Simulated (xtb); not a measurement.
# CH9NSeSi2 (SMILES CN[SiH2][Se][SiH3]): GFN2-xTB, part 2 of 2

xtb 6.7.1. The steps go on from the part before.

## 3. The triplet, same level

Contents of .CHRG:

```
0
```

Contents of .UHF:

```
2
```

Contents of coord:

```
$coord angs
    -1.5160300    -0.6895700     1.1436800  C
    -0.0720700    -0.7017200     1.2167000  N
     0.9638600    -1.2312600    -0.0432700  Si
     0.2622400    -0.2359800    -1.9881100  Se
     0.5933100     1.9617200    -1.5010800  Si
    -1.9138700     0.1181800     1.7610900  H
    -1.9596100    -1.6334800     1.4754800  H
    -1.8138600    -0.5168400     0.1105500  H
     0.2521500    -0.8344200     2.1627100  H
     2.2824300    -0.7292400     0.3250700  H
     0.9608600    -2.6509300    -0.3988400  H
     0.3139300     2.6512000    -2.7521400  H
    -0.3302000     2.3577400    -0.4424800  H
     1.9768700     2.1345900    -1.0693800  H
$end
```

Run with:

```console
$ xtb coord --grad --gfn 2 > run.log 2> xtb.err
```

Standard output:

```text
* xtb version 6.7.1
   ID    Z sym.   atoms
    1    6 C      1
    2    7 N      2
    3   14 Si     3, 5
    4   34 Se     4
    5    1 H      6-14

           -------------------------------------------------
          |                Calculation Setup                |
           -------------------------------------------------

          program call               : xtb coord --grad --gfn 2
          coordinate file            : coord
          omp threads                :                     1

           -------------------------------------------------
          |                 G F N 2 - x T B                 |
           -------------------------------------------------

      * Hamiltonian:
        H0-scaling (s, p, d)           1.850000    2.230000    2.230000
        zeta-weighting                 0.500000
      * Dispersion:
        s8                             2.700000
        a1                             0.520000
        a2                             5.000000
        s9                             5.000000
      * Repulsion:
        kExp                           1.500000    1.000000
        rExp                           1.000000
      * Coulomb:
        alpha                          2.000000
        third order                    shell-resolved
        anisotropic                    true
        a3                             3.000000
        a5                             4.000000
        cn-shift                       1.200000
        cn-exp                         4.000000
        max-rad                        5.000000

          ...................................................
          :                      SETUP                      :
          :.................................................:
          :  # basis functions                  47          :
          :  # atomic orbitals                  44          :
          :  # shells                           22          :
          :  # electrons                        32          :
          :  max. iterations                   250          :
          :  Hamiltonian                  GFN2-xTB          :
          :  restarted?                      false          :
          :  GBSA solvation                  false          :
          :  PC potential                    false          :
          :  electronic temp.          300.0000000     K    :
          :  accuracy                    1.0000000          :
          :  -> integral cutoff          0.2500000E+02      :
          :  -> integral neglect         0.1000000E-07      :
          :  -> SCF convergence          0.1000000E-05 Eh   :
          :  -> wf. convergence          0.1000000E-03 e    :
          :  Broyden damping             0.4000000          :
          :  net charge                          0          :
          :  unpaired electrons                  2          :
          ...................................................

 iter      E             dE          RMSdq      gap      omega  full diag
   1    -15.9611871 -0.159612E+02  0.794E+00    0.44       0.0  T
   2    -16.0421332 -0.809460E-01  0.810E+00    0.11       1.0  T
   3    -16.2568003 -0.214667E+00  0.558E+00    0.21       1.0  T
   4    -16.2265790  0.302212E-01  0.590E+00    0.17       1.0  T
   5    -16.2873409 -0.607619E-01  0.445E+00    0.18       1.0  T
   6    -16.1530247  0.134316E+00  0.613E+00    0.13       1.0  T
   7    -16.2971152 -0.144091E+00  0.318E+00    0.15       1.0  T
   8    -16.3314522 -0.343370E-01  0.125E+00    0.04       1.0  T
   9    -16.3261273  0.532498E-02  0.158E+00    0.09       1.0  T
  10    -16.3276020 -0.147477E-02  0.133E+00    0.07       1.0  T
  11    -16.3317494 -0.414739E-02  0.989E-01    0.05       1.0  T
  12    -16.3349162 -0.316680E-02  0.422E-01    0.05       1.0  T
  13    -16.3348534  0.628087E-04  0.466E-01    0.05       1.0  T
  14    -16.3350348 -0.181344E-03  0.422E-01    0.05       1.0  T
  15    -16.3357549 -0.720142E-03  0.197E-01    0.05       1.0  T
  16    -16.3354912  0.263689E-03  0.269E-01    0.05       1.0  T
  17    -16.3357462 -0.254981E-03  0.141E-01    0.05       1.0  T
  18    -16.3358204 -0.741733E-04  0.729E-02    0.05       1.0  T
  19    -16.3358215 -0.110394E-05  0.643E-02    0.05       1.0  T
  20    -16.3358393 -0.178581E-04  0.197E-02    0.05       1.4  T
  21    -16.3358397 -0.395767E-06  0.169E-02    0.05       1.6  T
  22    -16.3358403 -0.592107E-06  0.119E-02    0.05       2.3  T
  23    -16.3358410 -0.641409E-06  0.213E-03    0.05      12.6  T
  24    -16.3358410 -0.488121E-08  0.141E-03    0.05      19.0  T
  25    -16.3358410 -0.102633E-07  0.363E-04    0.05      73.7  T
  26    -16.3358410  0.974246E-09  0.544E-04    0.05      49.1  T

   *** convergence criteria satisfied after 26 iterations ***

         #    Occupation            Energy/Eh            Energy/eV
      -------------------------------------------------------------
         1        2.0000           -0.7750244             -21.0895
       ...           ...                  ...                  ...
        11        2.0000           -0.4288713             -11.6702
        12        2.0000           -0.4276615             -11.6373
        13        2.0000           -0.4083694             -11.1123
        14        2.0000           -0.3990514             -10.8587
        15        1.8736           -0.3909011             -10.6370
        16        1.1264           -0.3872280             -10.5370
        17        0.7283           -0.1922237              -5.2307 (HOMO)
        18        0.2717           -0.1903498              -5.1797 (LUMO)
        19        0.0000           -0.1805839              -4.9139
        20                         -0.1687159              -4.5910
        21                         -0.1609523              -4.3797
        22                         -0.1335561              -3.6342
       ...                                ...                  ...
        44                          1.3068488              35.5612
      -------------------------------------------------------------
                  HL-Gap            0.0018739 Eh            0.0510 eV
             Fermi-level           -0.2901756 Eh           -7.8961 eV

 transition dipole moment (au) for excitation:          16          17
     X       Y       Z
  -0.0597  -0.1140   0.1884  total (au/Debye):    0.228   0.580
 dE (eV)             :    5.306
 oscillator strength :  0.95683E-02

 SCC (total)                   0 d,  0 h,  0 min,  0.018 sec
 SCC setup                      ...        0 min,  0.000 sec (  0.440%)
 Dispersion                     ...        0 min,  0.000 sec (  0.306%)
 classical contributions        ...        0 min,  0.000 sec (  0.105%)
 integral evaluation            ...        0 min,  0.001 sec (  8.371%)
 iterations                     ...        0 min,  0.009 sec ( 50.460%)
 molecular gradient             ...        0 min,  0.004 sec ( 23.736%)
 printout                       ...        0 min,  0.003 sec ( 16.516%)

         :::::::::::::::::::::::::::::::::::::::::::::::::::::
         ::                     SUMMARY                     ::
         :::::::::::::::::::::::::::::::::::::::::::::::::::::
         :: total energy             -16.180303030572 Eh    ::
         :: gradient norm              0.081844717141 Eh/a0 ::
         :: HOMO-LUMO gap              0.050990934267 eV    ::
         ::.................................................::
         :: SCC energy               -16.335806929834 Eh    ::
         :: -> isotropic ES            0.027554970531 Eh    ::
         :: -> anisotropic ES          0.005642066021 Eh    ::
         :: -> anisotropic XC          0.005184739411 Eh    ::
         :: -> dispersion             -0.011233210527 Eh    ::
         :: repulsion energy           0.155503899263 Eh    ::
         :: add. restraining           0.000000000000 Eh    ::
         :: total charge               0.000000000000 e     ::
         :::::::::::::::::::::::::::::::::::::::::::::::::::::

           -------------------------------------------------
          |                Property Printout                |
           -------------------------------------------------

    * Orbital Energies and Occupations

         #    Occupation            Energy/Eh            Energy/eV
      -------------------------------------------------------------
         1        2.0000           -0.7750244             -21.0895
       ...           ...                  ...                  ...
         5        2.0000           -0.5835490             -15.8792
         6        2.0000           -0.5396462             -14.6845
         7        2.0000           -0.5178561             -14.0916
         8        2.0000           -0.4983891             -13.5619
         9        2.0000           -0.4568134             -12.4305
        10        2.0000           -0.4380477             -11.9199
        11        2.0000           -0.4288713             -11.6702
        12        2.0000           -0.4276615             -11.6373
        13        2.0000           -0.4083694             -11.1123
        14        2.0000           -0.3990514             -10.8587
        15        1.8736           -0.3909011             -10.6370
        16        1.1264           -0.3872280             -10.5370
        17        0.7283           -0.1922237              -5.2307 (HOMO)
        18        0.2717           -0.1903498              -5.1797 (LUMO)
        19        0.0000           -0.1805839              -4.9139
        20                         -0.1687159              -4.5910
        21                         -0.1609523              -4.3797
        22                         -0.1335561              -3.6342
        23                         -0.1194903              -3.2515
        24                         -0.0690427              -1.8787
        25                         -0.0652758              -1.7762
        26                         -0.0583995              -1.5891
        27                         -0.0291999              -0.7946
        28                         -0.0150667              -0.4100
       ...                                ...                  ...
        44                          1.3068488              35.5612
      -------------------------------------------------------------
                  HL-Gap            0.0018739 Eh            0.0510 eV
             Fermi-level           -0.2901756 Eh           -7.8961 eV

     #   Z          covCN         q      C6AA      α(0)
     1   6 C        3.709    -0.018    21.027     6.554
     2   7 N        2.588    -0.294    27.588     7.801
     3  14 Si       3.561     0.430   100.549    19.300
     4  34 Se       1.746    -0.372   248.420    27.466
     5  14 Si       3.635     0.388   100.476    19.227
     6   1 H        0.924     0.045     2.386     2.416
     7   1 H        0.924     0.037     2.488     2.467
     8   1 H        0.925     0.043     2.416     2.431
     9   1 H        0.861     0.148     1.415     1.863
    10   1 H        0.920    -0.085     5.079     3.525
    11   1 H        0.918    -0.066     4.496     3.316
    12   1 H        0.920    -0.090     5.220     3.573
    13   1 H        0.919    -0.081     4.937     3.475
    14   1 H        0.919    -0.085     5.063     3.519

 Mol. C6AA /au·bohr⁶  :       3878.760411
 Mol. C8AA /au·bohr⁸  :     167076.574741
 Mol. α(0) /au        :        106.931885

Wiberg/Mayer (AO) data.
largest (>0.10) Wiberg bond orders for each atom

 ---------------------------------------------------------------------------
     #   Z sym  total        # sym  WBO       # sym  WBO       # sym  WBO
 ---------------------------------------------------------------------------
     1   6 C    3.973 --     2 N    1.046     8 H    0.976     6 H    0.975
                             7 H    0.969
     2   7 N    3.211 --     1 C    1.046     3 Si   1.044     9 H    0.966
     3  14 Si   3.533 --     2 N    1.044    10 H    0.855    11 H    0.849
                             4 Se   0.699
     4  34 Se   1.845 --     5 Si   0.758     3 Si   0.699
     5  14 Si   3.435 --    12 H    0.870    13 H    0.858    14 H    0.854
                             4 Se   0.758
     6   1 H    0.991 --     1 C    0.975
     7   1 H    0.986 --     1 C    0.969
     8   1 H    0.998 --     1 C    0.976
     9   1 H    0.976 --     2 N    0.966
    10   1 H    0.988 --     3 Si   0.855
    11   1 H    0.976 --     3 Si   0.849
    12   1 H    0.989 --     5 Si   0.870
    13   1 H    0.985 --     5 Si   0.858
    14   1 H    0.982 --     5 Si   0.854
 ---------------------------------------------------------------------------

Topologies differ in total number of bonds
Writing topology from bond orders to xtbtopo.mol

molecular dipole:
                 x           y           z       tot (Debye)
 q only:       -0.059      -0.070       1.118
   full:       -0.319      -0.316       1.052       2.907
molecular quadrupole (traceless):
                xx          xy          yy          xz          yz          zz
 q only:        1.575      -0.067       2.330      -0.494      -2.644      -3.905
  q+dip:        2.467       0.878      -1.697      -2.058      -1.589      -0.770
   full:        3.310       0.306      -1.968      -2.974      -2.470      -1.342

           -------------------------------------------------
          | TOTAL ENERGY              -16.180303030572 Eh   |
          | GRADIENT NORM               0.081844717141 Eh/α |
          | HOMO-LUMO GAP               0.050990934267 eV   |
           -------------------------------------------------

------------------------------------------------------------------------
------------------------------------------------------------------------
 total:
 * wall-time:     0 d,  0 h,  0 min,  0.026 sec
 *  cpu-time:     0 d,  0 h,  0 min,  0.026 sec
 * ratio c/w:     1.000 speedup
 SCF:
 * wall-time:     0 d,  0 h,  0 min,  0.018 sec
 *  cpu-time:     0 d,  0 h,  0 min,  0.018 sec
 * ratio c/w:     1.000 speedup
```

Standard error:

```text
normal termination of xtb
```

Run time: 0.046 s. Hardware: 1 thread of Intel Xeon Platinum 8488C (Sapphire Rapids), shared host.

## 4. What came out

This closing draws on all 2 parts.

Level: GFN2-xTB.

| quantity | value |
| --- | --- |
| singlet: total energy | -16.36048 Eh |
| singlet: dipole moment | 4.13 D |
| singlet: HOMO energy | -9.97 eV |
| singlet: LUMO energy | -5.57 eV |
| singlet: HOMO–LUMO gap | 4.40 eV |
| singlet: dispersion energy | -29.27 kJ/mol |
| singlet: largest force on an atom | 0.015 eV/Å |
| singlet: mean polarisability (D4 model) | 106.6 bohr³ |
| triplet: total energy | -16.18030 Eh |
| triplet: dipole moment | 2.91 D |
| triplet: HOMO energy (partly filled) | -5.23 eV |
| triplet: LUMO energy | -5.18 eV |
| triplet: dispersion energy | -29.49 kJ/mol |
| triplet: largest force on an atom | 2.855 eV/Å |
| triplet: mean polarisability (D4 model) | 106.9 bohr³ |
| vertical energy of the triplet above the singlet | 4.903 eV |

In words: The method runs without spin polarisation, so open shells lack the exchange term that lowers high spin: such gaps come out too high and can have the wrong sign. At this shape the triplet lies 4.90 eV (473 kJ/mol) above the singlet.
